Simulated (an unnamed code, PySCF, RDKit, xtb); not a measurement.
# NaSiNH3Br: a search for the lowest isomer, part 2 of 2

Given the formula NaSiNH3Br and nothing else, which arrangement of the atoms is the most stable in the gas at 298.15 K, and what are its properties?

xtb, the unnamed code and PySCF; isolated molecules. Earlier steps stand in the parts before.

### Step 11. c706a at CCSD(T)/def2-SVP

File input.yaml:

```yaml
crystal:
  periodic: [false, false, false]
  atoms:
    - {symbol: Br, position_ang: [-3.476345, 2.172379, -0.649047]}
    - {symbol: N, position_ang: [-2.081072, -0.832605, -0.368480]}
    - {symbol: Na, position_ang: [-4.175036, -0.194591, 0.306553]}
    - {symbol: Si, position_ang: [-1.616162, 0.632715, -1.460499]}
    - {symbol: H, position_ang: [-1.360418, -0.978155, 0.338909]}
    - {symbol: H, position_ang: [-2.090173, -1.685876, -0.931137]}
    - {symbol: H, position_ang: [-2.532697, 0.119012, -2.590235]}
basis:
  gaussian:
    orbitals: def2-SVP
correlation:
  method: ccsd_t
  frozen_orbitals: {Br: 9, H: 0, "N": 1, Si: 5, Na: 1}
```

The run is started by

```
$ dft run input.yaml --threads 1 --pin off --max-ram 2610MiB --events-out events.jsonl --progress --plain --runs-dir runs
```

The log of the run, cut to the lines that bear on the results:

```text
Warning: RAYON_NUM_THREADS=1 ignored (pool sized by the plan → 1); use --threads N
Functional definition: HF
  name "HF"
[...]
907 factors; integrals over basis functions are off by at most 9.0e-4 eV
[...]
mean field -83783.19710108 eV, -3078.9757031740 hartree, gradient 6.3e-6 eV, S^2 0.000000; 0 other end points of the search recorded, 0 dependent functions left out
16 core orbitals not correlated: weight in the atoms' cores, before any rotation towards them, 1.000 or more for the frozen orbitals, at most 0.000 for the correlated occupied ones
reference -83783.19710108 eV, -3078.9757031740 hartree; 19, 19 occupied and 59, 59 virtual orbitals, 907 factors
second order -13.83890497 eV of doubles, -0.00000000 eV of singles
cycle   1  -14.19234501 eV  change   -3.5e-1 eV  update   8.2e-2
[...]
cycle   9  -14.60823424 eV  change   -4.0e-5 eV  update   4.1e-5
perturbative correction -0.36506681 eV, -0.0134159577 hartree
Total energy: -83798.17040212 eV, -3079.5259618381 hartree
```

Run time: 13 s. Hardware: 1 thread of Arm Neoverse V1, shared host.

### Step 12. The ranking

Energies in kcal/mol from c593a; G adds the thermal terms to the CCSD(T)/def2-SVP + MP2/def2-TZVPP - MP2/def2-SVP energy.

```tsv
label	SMILES	spin	PBE0-D3(BJ)/def2-SVP	HF/def2-SVP	MP2/def2-SVP	CCSD(T)/def2-SVP + MP2/def2-TZVPP - MP2/def2-SVP	G	share at equilibrium	T1
c593a	[NH]1[Na][Br][SiH2]1 ‡	singlet	0.0	0.0	0.0	0.0	0.0	100.0 %	0.010
c706a	[NH2]1[Na][Br][SiH]1 ‡	singlet	1.2	3.3	4.9	7.1	8.8	< 0.1 %	0.009
c909	[NH2][SiH][Na][Br] ‡	singlet	8.9	5.3	10.4	11.8	13.4	< 0.1 %	0.012
```

‡ marks the bonded skeleton alone, with all bonds drawn single: no Lewis structure was assigned that passes a check against the bond lengths.

Lowest found: c593a, `[NH]1[Na][Br][SiH2]1` ‡, a singlet of point group Cs. Bond lengths: Br1–Na3 2.833 Å, N2–Na3 2.154 Å, Br1–Si4 2.352 Å, N2–Si4 1.667 Å, N2–H5 1.018 Å, Si4–H6 1.504 Å, Si4–H7 1.503 Å. Some angles: Br1–Na3–N2 77.4°, Na3–Br1–Si4 72.6°, Na3–N2–Si4 107.5°, Br1–Si4–N2 102.5°, Na3–N2–H5 136.5°, Si4–N2–H5 116.1°, Br1–Si4–H6 100.4°, Br1–Si4–H7 100.3°, N2–Si4–H6 121.5°, N2–Si4–H7 121.6°.

```xyz
7

Br   -4.4689    0.8185   -0.6774
N    -2.0284   -1.1860   -0.8561
Na   -4.0337   -1.9694   -0.9277
Si   -2.1435    0.4702   -0.7054
H    -1.0849   -1.5670   -0.8962
H    -1.7450    1.3912   -1.8249
H    -1.7521    1.1738    0.5643
```

‡ marks the bonded skeleton alone, with all bonds drawn single: no Lewis structure was assigned that passes a check against the bond lengths.

### Step 13. Density, orbitals and dipole (PBE0/def2-TZVPD)

File input.yaml:

```yaml
crystal:
  periodic: [false, false, false]
  atoms:
    - {symbol: Br, position_ang: [-4.468864, 0.818519, -0.677357]}
    - {symbol: N, position_ang: [-2.028351, -1.185995, -0.856115]}
    - {symbol: Na, position_ang: [-4.033659, -1.969437, -0.927706]}
    - {symbol: Si, position_ang: [-2.143467, 0.470164, -0.705375]}
    - {symbol: H, position_ang: [-1.084942, -1.566991, -0.896236]}
    - {symbol: H, position_ang: [-1.744955, 1.391192, -1.824932]}
    - {symbol: H, position_ang: [-1.752090, 1.173810, 0.564282]}
basis:
  gaussian:
    orbitals: def2-TZVPD
output: {forces: true, orbitals: {seedname: orbitals}}
hamiltonian:
  xc: {name: PBE0}
```

The run is started by

```
$ dft run input.yaml --threads 1 --pin off --max-ram 2610MiB --events-out events.jsonl --progress --plain --runs-dir runs
```

The log of the run, cut to the lines that bear on the results:

```text
Warning: RAYON_NUM_THREADS=1 ignored (pool sized by the plan → 1); use --threads N
[... 2 set-up lines as earlier in the session ...]
[...]
1430 factors; their error is unknown
[...]
mean field -83866.57928490 eV, -3082.0399419109 hartree, gradient 4.5e-5 eV, S^2 0.000000; 0 other end points of the search recorded, 0 dependent functions left out
[...]
reference -83866.57933375 eV, -3082.0399437061 hartree; 35, 35 occupied and 164, 164 virtual orbitals, 1430 factors
Total energy: -83866.57933375 eV, -3082.0399437061 hartree
Atom 0 at    -4.468864     0.818519    -0.677357 Å, force     0.106776    -0.017269    -0.001813 eV/Å
Atom 1 at    -2.028351    -1.185995    -0.856115 Å, force     0.299042     0.348565     0.031098 eV/Å
Atom 2 at    -4.033659    -1.969437    -0.927706 Å, force    -0.030386     0.003600     0.000182 eV/Å
Atom 3 at    -2.143467     0.470164    -0.705375 Å, force    -0.070352    -0.204819    -0.019167 eV/Å
Atom 4 at    -1.084942    -1.566991    -0.896236 Å, force    -0.250903     0.091861     0.009652 eV/Å
Atom 5 at    -1.744955     1.391192    -1.824932 Å, force    -0.027956    -0.120637     0.098278 eV/Å
Atom 6 at    -1.752090     1.173810     0.564282 Å, force    -0.026222    -0.101301    -0.118230 eV/Å
Dipole moment:    -0.567388    -1.049024    -0.096185 e Å
```

It took 17 s on 1 thread of Arm Neoverse V1, shared host; peak memory 0.59 GiB.

### Step 14. Frequencies after a tight-binding relaxation (GFN2-xTB)

File start.xyz:

```xyz
7
c593a
Br    -4.468864     0.818519    -0.677357
N     -2.028351    -1.185995    -0.856115
Na    -4.033659    -1.969437    -0.927706
Si    -2.143467     0.470164    -0.705375
H     -1.084942    -1.566991    -0.896236
H     -1.744955     1.391192    -1.824932
H     -1.752090     1.173810     0.564282
```

The run is started by

```
$ xtb start.xyz --gfn 2 --ohess tight
```

The log of the run, cut to the lines that bear on the results:

```text
* xtb version 6.7.1
[...]
          :  # basis functions                  31          :
[...]
          :  # electrons                        20          :
[...]
          :  Hamiltonian                  GFN2-xTB          :
[...]
          :  net charge                          0          :
          :  unpaired electrons                  0          :
[...]
   *** convergence criteria satisfied after 17 iterations ***
[...]
   *** GEOMETRY OPTIMIZATION CONVERGED AFTER 9 ITERATIONS ***
[...]
   *** convergence criteria satisfied after 3 iterations ***
[...]
         ::                     SUMMARY                     ::
         :::::::::::::::::::::::::::::::::::::::::::::::::::::
         :: total energy             -10.574749108691 Eh    ::
         :: gradient norm              0.000066691990 Eh/a0 ::
         :: HOMO-LUMO gap              1.865453985519 eV    ::
         ::.................................................::
         :: SCC energy               -10.645896081040 Eh    ::
         :: -> isotropic ES            0.104710259911 Eh    ::
         :: -> anisotropic ES         -0.003908186258 Eh    ::
         :: -> anisotropic XC         -0.017511886490 Eh    ::
         :: -> dispersion             -0.004755067056 Eh    ::
         :: repulsion energy           0.071146972349 Eh    ::
         :: add. restraining           0.000000000000 Eh    ::
         :: total charge              -0.000000000000 e     ::
         :::::::::::::::::::::::::::::::::::::::::::::::::::::
[...]
        10        2.0000           -0.3424242              -9.3178 (HOMO)
        11                         -0.2738701              -7.4524 (LUMO)
[...]
     #   Z          covCN         q      C6AA      α(0)
     1  35          1.520    -0.451   197.981    22.687
     2   7          2.386    -0.590    36.438     8.963
     3  11          2.014     0.695    68.244    26.734
     4  14          4.088     0.486    97.015    18.834
     5   1          0.866     0.106     1.738     2.065
     6   1          0.918    -0.123     6.443     3.970
     7   1          0.918    -0.123     6.446     3.971
[...]
          | TOTAL ENERGY              -10.574749108693 Eh   |
          | TOTAL ENTHALPY            -10.535044149756 Eh   |
          | TOTAL FREE ENERGY         -10.574236673418 Eh   |
          | GRADIENT NORM               0.000066658898 Eh/α |
[...]
```

### Step 15. Electronic excitations (TD-CAM-B3LYP/def2-SVPD)

An in-house driver calls PySCF's response routines at TD-CAM-B3LYP/def2-SVPD; it has no typed input.

The log of the run:

```text
coarse grid: 32392 points
cycle   1  E = -3082.0896650398  dE = -9.661e-01  |g| = 6.447e-01  |ddm| = 2.759e+00
cycle   2  E = -3081.9652004939  dE =  1.245e-01  |g| = 9.614e-01  |ddm| = 1.744e+00
cycle   3  E = -3082.1887944839  dE = -2.236e-01  |g| = 5.562e-02  |ddm| = 8.598e-01
cycle   4  E = -3082.1896701474  dE = -8.757e-04  |g| = 1.894e-02  |ddm| = 1.362e-01
cycle   5  E = -3082.1897788945  dE = -1.087e-04  |g| = 7.081e-03  |ddm| = 4.293e-02
cycle   6  E = -3082.1897872720  dE = -8.377e-06  |g| = 7.821e-04  |ddm| = 1.106e-02
final grid: 63424 points
cycle   7  E = -3082.1897445408  dE = -3.741e-07  |g| = 5.945e-04  |ddm| = 2.797e-03
cycle   8  E = -3082.1897445160  dE =  2.484e-08  |g| = 7.606e-04  |ddm| = 1.677e-03
cycle   9  E = -3082.1897446404  dE = -1.244e-07  |g| = 8.468e-05  |ddm| = 6.887e-04
cycle  10  E = -3082.1897446432  dE = -2.858e-09  |g| = 2.747e-05  |ddm| = 1.883e-04
cycle  11  E = -3082.1897446438  dE = -6.030e-10  |g| = 4.758e-06  |ddm| = 1.313e-04
converged SCF energy = -3082.1897446438

Static polarisability (au): isotropic 69.019, principal 59.740 71.934 75.383

Singlet excitations
state   eV       nm        f      main configurations
  1   3.9304    315.4   0.01377   H->L 0.92
  2   4.8675    254.7   0.00415   H->L+1 0.50, H->L+4 0.24, H->L+5 0.09
  3   5.3725    230.8   0.03764   H-1->L 0.79, H->L+2 0.14
  4   5.4520    227.4   0.01726   H->L+4 0.49, H->L+3 0.26, H->L+1 0.08
  5   5.5633    222.9   0.06369   H->L+2 0.81, H-1->L 0.13
  6   5.7934    214.0   0.00030   H->L+3 0.46, H->L+1 0.26, H->L+4 0.14
  7   6.0075    206.4   0.01348   H-2->L 0.90
  8   6.3950    193.9   0.01377   H->L+6 0.74, H->L+1 0.09

Triplet excitations (Tamm-Dancoff, eV): 3.8570 4.7381 5.1602
```

The roots found:

```tsv
excited state	energy (eV)	strength
1	3.930	0.0138
2	4.867	0.0042
3	5.372	0.0376
4	5.452	0.0173
5	5.563	0.0637
6	5.793	0.0003
7	6.008	0.0135
8	6.395	0.0138
```

### Step 16. NMR shieldings (GIAO PBE0/pcSseg-1)

An in-house driver calls PySCF's response routines at GIAO PBE0/pcSseg-1; it has no typed input.

The log of the run:

```text
coarse grid: 32392 points
cycle   1  E = -3081.6000512260  dE = -1.066e+00  |g| = 9.312e-01  |ddm| = 2.429e+00
cycle   2  E = -3081.2874267111  dE =  3.126e-01  |g| = 1.299e+00  |ddm| = 2.215e+00
cycle   3  E = -3081.6811964467  dE = -3.938e-01  |g| = 3.331e-01  |ddm| = 1.953e+00
cycle   4  E = -3081.7065463617  dE = -2.535e-02  |g| = 3.348e-02  |ddm| = 3.143e-01
cycle   5  E = -3081.7066597554  dE = -1.134e-04  |g| = 7.983e-03  |ddm| = 3.273e-02
cycle   6  E = -3081.7066689336  dE = -9.178e-06  |g| = 2.377e-03  |ddm| = 1.009e-02
final grid: 63424 points
cycle   7  E = -3081.7066482149  dE = -1.580e-07  |g| = 2.369e-03  |ddm| = 5.337e-03
cycle   8  E = -3081.7066479532  dE =  2.617e-07  |g| = 2.586e-03  |ddm| = 5.146e-03
cycle   9  E = -3081.7066495757  dE = -1.622e-06  |g| = 5.349e-04  |ddm| = 2.845e-03
cycle  10  E = -3081.7066496380  dE = -6.233e-08  |g| = 3.604e-05  |ddm| = 5.188e-04
cycle  11  E = -3081.7066496384  dE = -3.515e-10  |g| = 1.632e-05  |ddm| = 6.292e-05
converged SCF energy = -3081.7066496384

GIAO shielding tensors (ppm)
atom      isotropic    diamagn.    paramagn.     s11        s22        s33       span
  0 Br    2652.155    3125.264    -473.109   2201.023   2698.585   3056.857    855.834
  1 N      241.513     315.546     -74.033    205.752    212.822    305.964    100.212
  2 Na     559.561     626.528     -66.967    531.931    550.209    596.543     64.612
  3 Si     362.308     875.377    -513.069    258.994    354.458    473.470    214.476
  4 H       32.638      31.429       1.209     24.174     27.282     46.457     22.283
  5 H       25.016      27.723      -2.707     20.611     23.185     31.251     10.640
  6 H       25.015      28.379      -3.364     20.598     23.199     31.247     10.649
```

Isotropic shieldings (absolute, not shifts; non-relativistic, which misses 10 ppm and more beside bromine and heavier atoms):

```tsv
atoms	shielding (ppm)
Br1	2652.2
N2	241.5
Na3	559.6
Si4	362.3
H5	32.64
H6	25.02
H7	25.01
```

### Step 17. The cation at the same geometry (PBE0/def2-TZVPD)

File input.yaml:

```yaml
basis:
  gaussian:
    orbitals: def2-TZVPD
crystal:
  periodic: [false, false, false]
  atoms:
    - {symbol: Br, position_ang: [-4.468864, 0.818519, -0.677357]}
    - {symbol: "N", position_ang: [-2.028351, -1.185995, -0.856115]}
    - {symbol: Na, position_ang: [-4.033659, -1.969437, -0.927706]}
    - {symbol: Si, position_ang: [-2.143467, 0.470164, -0.705375]}
    - {symbol: H, position_ang: [-1.084942, -1.566991, -0.896236]}
    - {symbol: H, position_ang: [-1.744955, 1.391192, -1.824932]}
    - {symbol: H, position_ang: [-1.752090, 1.173810, 0.564282]}
magnetization:
  spin_polarized: true
  initial_magnetization: 1
total_charge: 1
hamiltonian:
  xc: pbe0
```

The run is started by

```
$ dft run input.yaml --threads 1 --pin off --max-ram 2610MiB --events-out events.jsonl --progress --plain --runs-dir runs
```

The log of the run:

```text
Warning: RAYON_NUM_THREADS=1 ignored (pool sized by the plan → 1); use --threads N
[... 2 set-up lines as earlier in the session ...]
  parameter a = 0.25
  parameter kappa = 0.804
  parameter beta = 0.06672455060314922
  exchange = (1 - a)*pbe_x(kappa = kappa, mu = beta*pi^2/3) + a*exact_x
  correlation = pbe_c(beta = beta)
1430 factors; their error is unknown
mean field evaluation 1: about -83838.0416 eV, gradient 6.7e1 eV
mean field evaluation 2: about -83715.5078 eV, gradient 1.2e2 eV
mean field evaluation 4: about -83855.5484 eV, gradient 2.3e1 eV
mean field evaluation 8: about -83858.4669 eV, gradient 5.8e-1 eV
mean field evaluation 16: about -83858.8154 eV, gradient 7.0e-4 eV
mean field -83858.81543808 eV, -3081.7546258027 hartree, gradient 5.2e-5 eV, S^2 0.756131; 2 other end points of the search recorded, 0 dependent functions left out
reference -83858.81547544 eV, -3081.7546271757 hartree; 35, 34 occupied and 164, 165 virtual orbitals, 1430 factors
Total energy: -83858.81547544 eV, -3081.7546271757 hartree
```

It took 26 s on 1 thread of Arm Neoverse V1, shared host; peak memory 0.73 GiB.

Difference from the parent: 7.76 eV.

### Step 18. The anion at the same geometry (PBE0/def2-TZVPD)

Changes to input.yaml since step 17:

```diff
@@ -7,3 +7,3 @@
     - {symbol: Br, position_ang: [-4.468864, 0.818519, -0.677357]}
-    - {symbol: "N", position_ang: [-2.028351, -1.185995, -0.856115]}
+    - {symbol: N, position_ang: [-2.028351, -1.185995, -0.856115]}
     - {symbol: Na, position_ang: [-4.033659, -1.969437, -0.927706]}
@@ -13,2 +13,3 @@
     - {symbol: H, position_ang: [-1.752090, 1.173810, 0.564282]}
+total_charge: -1
 magnetization:
@@ -16,4 +17,5 @@
   initial_magnetization: 1
-total_charge: 1
 hamiltonian:
-  xc: pbe0
+  xc: {name: PBE0}
+scf:
+  lower_state_search: off
```

The run is started by

```
$ dft run input.yaml --threads 1 --pin off --max-ram 2610MiB --events-out events.jsonl --progress --plain --runs-dir runs
```

The log of the run, cut to the lines that bear on the results:

```text
Warning: RAYON_NUM_THREADS=1 ignored (pool sized by the plan → 1); use --threads N
[... 2 set-up lines as earlier in the session ...]
[...]
1430 factors; their error is unknown
[...]
mean field -83866.98139229 eV, -3082.0547190849 hartree, gradient 1.3e-6 eV, S^2 0.750058; 0 other end points of the search recorded, 0 dependent functions left out
reference -83866.98146322 eV, -3082.0547216917 hartree; 36, 35 occupied and 163, 164 virtual orbitals, 1430 factors
Total energy: -83866.98146322 eV, -3082.0547216917 hartree
Checks for a lower state left out: stability, starts, cluster_reference, orbital_swaps, neighbouring_geometries, increment
```

Wall time 17 s (1 thread of Arm Neoverse V1, shared host); peak memory 0.62 GiB.

Parent less the species with the added electron: 0.40 eV.

### Step 19. The triplet at the same geometry (PBE0/def2-TZVPD)

Changes to input.yaml since step 18:

```diff
@@ -1,4 +1 @@
-basis:
-  gaussian:
-    orbitals: def2-TZVPD
 crystal:
@@ -13,9 +10,9 @@
     - {symbol: H, position_ang: [-1.752090, 1.173810, 0.564282]}
-total_charge: -1
+basis:
+  gaussian:
+    orbitals: def2-TZVPD
 magnetization:
   spin_polarized: true
-  initial_magnetization: 1
+  initial_magnetization: 2
 hamiltonian:
-  xc: {name: PBE0}
-scf:
-  lower_state_search: off
+  xc: pbe0
```

The run is started by

```
$ dft run input.yaml --threads 1 --pin off --max-ram 2610MiB --events-out events.jsonl --progress --plain --runs-dir runs
```

The log of the run, cut to the lines that bear on the results:

```text
Warning: RAYON_NUM_THREADS=1 ignored (pool sized by the plan → 1); use --threads N
[... 7 set-up lines as earlier in the session ...]
1430 factors; their error is unknown
mean field evaluation 1: about -83844.2103 eV, gradient 5.7e1 eV
mean field evaluation 2: about -83696.5344 eV, gradient 1.2e2 eV
mean field evaluation 4: about -83859.2121 eV, gradient 2.1e1 eV
mean field evaluation 8: about -83862.3919 eV, gradient 1.2e0 eV
mean field evaluation 16: about -83862.7491 eV, gradient 1.7e-2 eV
mean field evaluation 32: about -83861.4408 eV, gradient 5.4e0 eV
mean field -83862.74909579 eV, -3081.8991850573 hartree, gradient 7.6e-6 eV, S^2 2.004657; 6 other end points of the search recorded, 0 dependent functions left out
reference -83862.74914965 eV, -3081.8991870364 hartree; 36, 34 occupied and 163, 165 virtual orbitals, 1430 factors
Total energy: -83862.74914965 eV, -3081.8991870364 hartree
```

Wall time 48 s (1 thread of Arm Neoverse V1, shared host); peak memory 0.81 GiB.

It lies 3.83 eV above the singlet.

### Step 20. Results

What follows sums up all 2 parts.

| quantity | value |
| --- | --- |
| lowest structure found | [NH]1[Na][Br][SiH2]1 ‡, singlet, Cs |
| next finalist | [NH2]1[Na][Br][SiH]1 ‡, singlet, 8.8 kcal/mol higher in G |
| share at equilibrium, among the finalists | 100.0 % |
| funnel | 20 starts, 16 minima at GFN2-xTB, 12 screening runs, 4 relaxed, 3 ranked |
| harmonic wavenumbers, lowest and highest (PBE0-D3(BJ)/def2-SVP) | 57 and 3610 cm⁻¹ |
| rotational constants, same geometry | 0.1265, 0.07746, 0.04885 cm⁻¹ |
| dipole moment (PBE0/def2-TZVPD) | 5.75 D |
| HOMO energy (PBE0/def2-TZVPD) | -5.81 eV |
| LUMO energy (PBE0/def2-TZVPD) | -1.15 eV |
| HOMO–LUMO gap (PBE0/def2-TZVPD) | 4.65 eV |
| lowest excitation (TD-CAM-B3LYP/def2-SVPD) | 3.93 eV (f = 0.014) |
| strongest of the states computed, same level | 5.56 eV (f = 0.064) |
| lowest triplet excitation, same level, Tamm-Dancoff | 3.86 eV |
| vertical ionisation energy | 7.76 eV |
| vertical electron affinity | 0.40 eV |
| vertical triplet less singlet | +3.83 eV |

In words: The lowest structure found is `[NH]1[Na][Br][SiH2]1` ‡. Among the finalists first place is clear (8.8 kcal/mol); structures outside the list aren't covered. PBE0-D3(BJ)/def2-SVP, HF/def2-SVP and MP2/def2-SVP already put its bonding pattern lowest among the structures in one piece. 2 minima inside the window were never screened. Lowest found is not proven lowest: the search is finite, and each finalist counts with one conformer. Patterns outside the rules of the enumeration were met only by chance. Bonds to the alkali or alkaline-earth atom are largely ionic, and its place along soft bends is ill-defined.

‡ marks the bonded skeleton alone, with all bonds drawn single: no Lewis structure was assigned that passes a check against the bond lengths.
